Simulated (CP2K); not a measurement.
**C13H9N (SMILES c1ccc2c(c1)ccc1ncccc12) at AM1**

What is the energy difference between two shapes of C13H9N at AM1? Input form: an ASE script.

The calculation is run with CP2K 2026.2.

3 further runs of the same task are left out: 1 that didn't finish, 2 set aside as unsound or not needed.

### Step 1. The structure to begin with

The species is C13H9N (23 atoms), meant as a singlet with charge 0. SMILES: `c1ccc2c(c1)ccc1ncccc12`. The coordinates come from a GFN2-xTB relaxation.

Some bond lengths: C1–C2 1.395 Å, C2–C3 1.373 Å, C3–C4 1.404 Å, C4–C5 1.415 Å, C1–C6 1.371 Å, C5–C6 1.404 Å, C5–C7 1.425 Å, C7–C8 1.352 Å, C8–C9 1.424 Å, C9–N10 1.342 Å, N10–C11 1.308 Å, C11–C12 1.398 Å, C12–C13 1.375 Å, C4–C14 1.441 Å, C9–C14 1.418 Å, C13–C14 1.404 Å. Some angles: C1–C2–C3 120.4°, C2–C1–C6 119.7°, C2–C3–C4 121.2°, C3–C4–C5 118.2°, C3–C4–C14 123.0°, C5–C4–C14 118.8°, C4–C5–C6 119.5°, C4–C5–C7 120.0°, C6–C5–C7 120.5°, C1–C6–C5 121.0°.

### Step 2. Energy and gradient at AM1

Input file cp2k_ase.py:

```python
import numpy as np
from ase import Atoms
from ase.calculators.cp2k import CP2K

atoms = Atoms(['C', 'C', 'C', 'C', 'C', 'C', 'C', 'C', 'C', 'N', 'C', 'C', 'C', 'C', 'H', 'H', 'H', 'H', 'H', 'H', 'H', 'H', 'H'],
              positions=[(-3.293630, -0.337220, 0.733710),
                         (-2.441080, -1.192410, 1.432920),
                         (-1.085060, -1.148470, 1.220910),
                         (-0.521140, -0.249580, 0.301980),
                         (-1.388930, 0.617100, -0.404010),
                         (-2.771980, 0.552680, -0.169670),
                         (-0.856920, 1.546790, -1.344270),
                         (0.471320, 1.622520, -1.582670),
                         (1.380320, 0.767650, -0.895650),
                         (2.683170, 0.900380, -1.186610),
                         (3.547750, 0.132170, -0.576690),
                         (3.185440, -0.828860, 0.371330),
                         (1.854760, -0.977950, 0.682030),
                         (0.895000, -0.172200, 0.048780),
                         (-4.358620, -0.379930, 0.907810),
                         (-2.852460, -1.892560, 2.145270),
                         (-0.450160, -1.821350, 1.775870),
                         (-3.421660, 1.220790, -0.717010),
                         (-1.549860, 2.193350, -1.864040),
                         (0.889890, 2.320530, -2.290350),
                         (4.585480, 0.280300, -0.847790),
                         (3.939690, -1.437810, 0.845920),
                         (1.558670, -1.715940, 1.412250)])
atoms.set_cell([18.9, 14.2, 14.4])
atoms.center()
cp2k_input = """
&FORCE_EVAL
  METHOD QS
  &DFT
    ! Quickstep
    &QS
      METHOD AM1
      EPS_DEFAULT 1.0E-10
      &SE
        &COULOMB
          CUTOFF [angstrom] 50
          RC_RANGE [angstrom] 0
        &END COULOMB
        &EXCHANGE
          CUTOFF [angstrom] 50
          RC_RANGE [angstrom] 0
        &END EXCHANGE
      &END SE
    &END QS
    ! cluster boundary conditions
    &POISSON
      PERIODIC NONE
      POISSON_SOLVER ANALYTIC
    &END POISSON
    ! self-consistent field
    &SCF
      SCF_GUESS ATOMIC
      EPS_SCF 1.0E-07
      MAX_SCF 150
      &DIAGONALIZATION
        ALGORITHM STANDARD
      &END DIAGONALIZATION
      &MIXING
        METHOD DIRECT_P_MIXING
        ALPHA 0.4
      &END MIXING
    &END SCF
    ! extra output
    &PRINT
      &MOMENTS
        PERIODIC F
        REFERENCE COM
        MAX_MOMENT 1
      &END MOMENTS
      &MO ON
        ENERGIES T
        OCCUPATION_NUMBERS T
        NDIGITS 6
        &EACH
          QS_SCF 0
        &END EACH
        ADD_LAST NUMERIC
      &END MO
      &HIRSHFELD OFF
      &END HIRSHFELD
    &END PRINT
  &END DFT
  &SUBSYS
  &END SUBSYS
&END FORCE_EVAL
"""
cp2k = CP2K(command="cp2k.psmp -s", label="mol", inp=cp2k_input, basis_set=None, basis_set_file=None, potential_file=None, pseudo_potential=None, xc=None, cutoff=None, max_scf=None, charge=None, uks=False,
            force_eval_method=None, print_level="LOW", poisson_solver=None, stress_tensor=False)
atoms.calc = cp2k
e = atoms.get_potential_energy()
f = atoms.get_forces()
print(f"energy = {e:.6f} eV")
print("forces (eV/angstrom):")
for s, v in zip(atoms.get_chemical_symbols(), f):
    print(f"{s:2s} {v[0]:10.5f} {v[1]:10.5f} {v[2]:10.5f}")
```

Run with:

```bash
$ OMP_NUM_THREADS=1 python cp2k_ase.py
```

The log of the run:

```text
energy = -1993.932245 eV
forces (eV/angstrom):
C    -0.02513   -0.02128    0.02640
C    -0.01029   -0.02866    0.02858
C     0.13908    0.03993   -0.05853
C     0.22299    0.24843   -0.26056
C     0.22457   -0.24768    0.20512
C     0.08584    0.10062   -0.10615
C     0.18112   -0.04158    0.01555
C    -0.89944    0.24890   -0.12036
C    -0.94730   -0.20892    0.31850
N     1.02414    1.32998   -1.37958
C     1.03233   -0.33573    0.18683
C    -0.05606   -0.58392    0.55609
C    -0.14549   -0.14989    0.15804
C    -0.63122   -0.08064    0.15583
H    -0.76464   -0.03817    0.13090
H    -0.31568   -0.50250    0.51297
H     0.54396   -0.50372    0.40619
H    -0.48400    0.48227   -0.39332
H    -0.50584    0.47298   -0.38035
H     0.18956    0.67992   -0.66202
H     0.89223    0.09138   -0.20134
H     0.52560   -0.42076    0.32710
H    -0.27635   -0.53098    0.53410
```

mol.out:

```text
CP2K| version string:                                       CP2K version 2026.2
 CP2K| Input file name                                                   mol.inp

[... 16 lines left out ...]
 *** WARNING in qs_kind_types.F:2264 :: Information provided in the input ***
[... 5 lines left out ...]
 *** WARNING in qs_kind_types.F:2264 :: Information provided in the input ***
[... 81 lines left out ...]
  *** SCF run converged in    24 steps ***
[... 9 lines left out ...]
  Heat of formation [kcal/mol]:                                74.24111349668520
[... 13 lines left out ...]
 SE_DIPOLE| Moment [a.u.]           0.33820250       0.46814775      -0.48253860
[... 1 line left out ...]
 SE_DIPOLE| Derivative [a.u.]       0.00000000       0.00000000       0.00000000
[... 27 lines left out ...]
 -------------------------------------------------------------------------------
```

It took 1.6 s on 1 thread of Arm Neoverse N1, shared host; peak memory 0.14 GiB.

### Step 3. The distorted shape

Input file job.py:

```python
import numpy as np
from ase import Atoms
from ase.calculators.cp2k import CP2K

atoms = Atoms(['C', 'C', 'C', 'C', 'C', 'C', 'C', 'C', 'C', 'N', 'C', 'C', 'C', 'C', 'H', 'H', 'H', 'H', 'H', 'H', 'H', 'H', 'H'],
              positions=[(-3.059665, -0.398368, 0.711665),
                         (-2.511477, -1.253623, 1.564582),
                         (-1.081493, -0.977647, 1.117071),
                         (-0.534436, -0.279415, 0.505557),
                         (-1.485950, 0.587477, -0.439836),
                         (-2.774778, 0.662324, -0.122509),
                         (-0.818567, 1.578521, -1.346854),
                         (0.489780, 1.622138, -1.640997),
                         (1.315058, 0.779756, -0.851556),
                         (2.684042, 0.840665, -1.227721),
                         (3.548187, 0.092123, -0.572443),
                         (3.174845, -0.890687, 0.331464),
                         (1.784575, -0.933826, 0.681030),
                         (0.898428, -0.210341, 0.112789),
                         (-4.349249, -0.394352, 0.896789),
                         (-2.965047, -1.770941, 2.226474),
                         (-0.389215, -1.768311, 1.729140),
                         (-3.320977, 1.142513, -0.899789),
                         (-1.589630, 2.219935, -1.930487),
                         (0.894180, 2.322000, -2.210359),
                         (4.708198, 0.334465, -0.750339),
                         (4.108410, -1.440667, 0.727635),
                         (1.607755, -1.794595, 1.447213)])
atoms.set_cell([19.1, 14.1, 14.4])
atoms.center()
cp2k_input = """
&FORCE_EVAL
  METHOD Quickstep
  &DFT
    &QS
      METHOD AM1
      EPS_DEFAULT 1.0E-10
      &SE
        &COULOMB
          CUTOFF [angstrom] 50
          RC_RANGE [angstrom] 0
        &END COULOMB
        &EXCHANGE
          CUTOFF [angstrom] 50
          RC_RANGE [angstrom] 0
        &END EXCHANGE
      &END SE
    &END QS
    &POISSON
      PERIODIC NONE
      POISSON_SOLVER ANALYTIC
    &END POISSON
    &SCF
      SCF_GUESS ATOMIC
      EPS_SCF 1.0E-07
      MAX_SCF 150
      &DIAGONALIZATION
        ALGORITHM STANDARD
      &END DIAGONALIZATION
      &MIXING
        METHOD DIRECT_P_MIXING
        ALPHA 0.4
      &END MIXING
    &END SCF
    &PRINT
      &MOMENTS
        PERIODIC F
        REFERENCE COM
        MAX_MOMENT 1
      &END MOMENTS
      &MO ON
        ENERGIES T
        OCCUPATION_NUMBERS T
        NDIGITS 6
        &EACH
          QS_SCF 0
        &END EACH
        ADD_LAST NUMERIC
      &END MO
      &HIRSHFELD OFF
      &END HIRSHFELD
    &END PRINT
  &END DFT
  &SUBSYS
  &END SUBSYS
&END FORCE_EVAL
"""
calc = CP2K(command="cp2k.psmp -s", label="calc", inp=cp2k_input, basis_set=None, basis_set_file=None, potential_file=None, pseudo_potential=None, xc=None, cutoff=None, max_scf=None, charge=None, uks=False,
            force_eval_method=None, print_level="LOW", poisson_solver=None, stress_tensor=False)
atoms.calc = calc
e = atoms.get_potential_energy()
f = atoms.get_forces()
print(f"energy = {e:.6f} eV")
print("forces (eV/angstrom):")
for s, v in zip(atoms.get_chemical_symbols(), f):
    print(f"{s:2s} {v[0]:10.5f} {v[1]:10.5f} {v[2]:10.5f}")
```

Run with:

```bash
$ OMP_NUM_THREADS=1 python job.py
```

The log of the run:

```text
energy = -1983.743043 eV
forces (eV/angstrom):
C   -13.00652    0.44925    2.65302
C     6.91734    5.19754   -6.57237
C   -12.89737  -25.61765   24.00476
C    12.97697   21.90303  -22.42356
C     7.87588    3.49075   -0.39835
C     1.28736   -1.52737   -1.79718
C    -3.57176   -1.00048   -0.55260
C    -3.58947   -2.19117    3.61839
C     5.31853   -2.07635   -0.88599
N    -3.28412    1.41442    0.34769
C     2.86762    0.31017   -0.33793
C     0.63855   -0.23299    1.22054
C     7.98739   -7.46655    4.53263
C    -5.86684    5.99570   -3.23539
H     3.33371   -0.10525   -0.71576
H    -2.08457   -3.92875    4.33654
H    -1.27234    0.92385   -0.63040
H    -2.03653    0.90056    0.02269
H     1.24323   -0.72485    0.91982
H     1.97874    3.33618   -3.23278
H    -2.43975   -0.62666    0.06767
H    -2.13142    0.15345    0.02565
H    -0.24465    1.42317   -0.96708
```

calc.out:

```text
CP2K| version string:                                       CP2K version 2026.2
 CP2K| Input file name                                                  calc.inp

[... 16 lines left out ...]
 *** WARNING in qs_kind_types.F:2264 :: Information provided in the input ***
[... 5 lines left out ...]
 *** WARNING in qs_kind_types.F:2264 :: Information provided in the input ***
[... 81 lines left out ...]
  *** SCF run converged in    24 steps ***
[... 9 lines left out ...]
  Heat of formation [kcal/mol]:                               309.20972386557395
[... 13 lines left out ...]
 SE_DIPOLE| Moment [a.u.]           0.25055080       0.41426808      -0.44713396
[... 1 line left out ...]
 SE_DIPOLE| Derivative [a.u.]       0.00000000       0.00000000       0.00000000
[... 27 lines left out ...]
 -------------------------------------------------------------------------------
```

Wall time 1.6 s (1 thread of Arm Neoverse N1, shared host); peak memory 0.14 GiB.

### Step 4. What came out

Level: AM1.

| quantity | value |
| --- | --- |
| first shape: total energy | -73.27566 Eh |
| first shape: dipole moment | 1.91 D |
| first shape: HOMO energy | -8.93 eV |
| first shape: heat of formation | 74.2 kcal/mol |
| distorted shape: total energy | -72.90122 Eh |
| distorted shape: dipole moment | 1.68 D |
| distorted shape: HOMO energy | -8.76 eV |
| distorted shape: heat of formation | 309.2 kcal/mol |
| energy change with the atoms displaced | 10.189 eV |

What this shows: With the atoms displaced the energy rises by 10.19 eV (235 kcal/mol). The first shape isn't relaxed at this level, so the change isn't measured from a minimum.
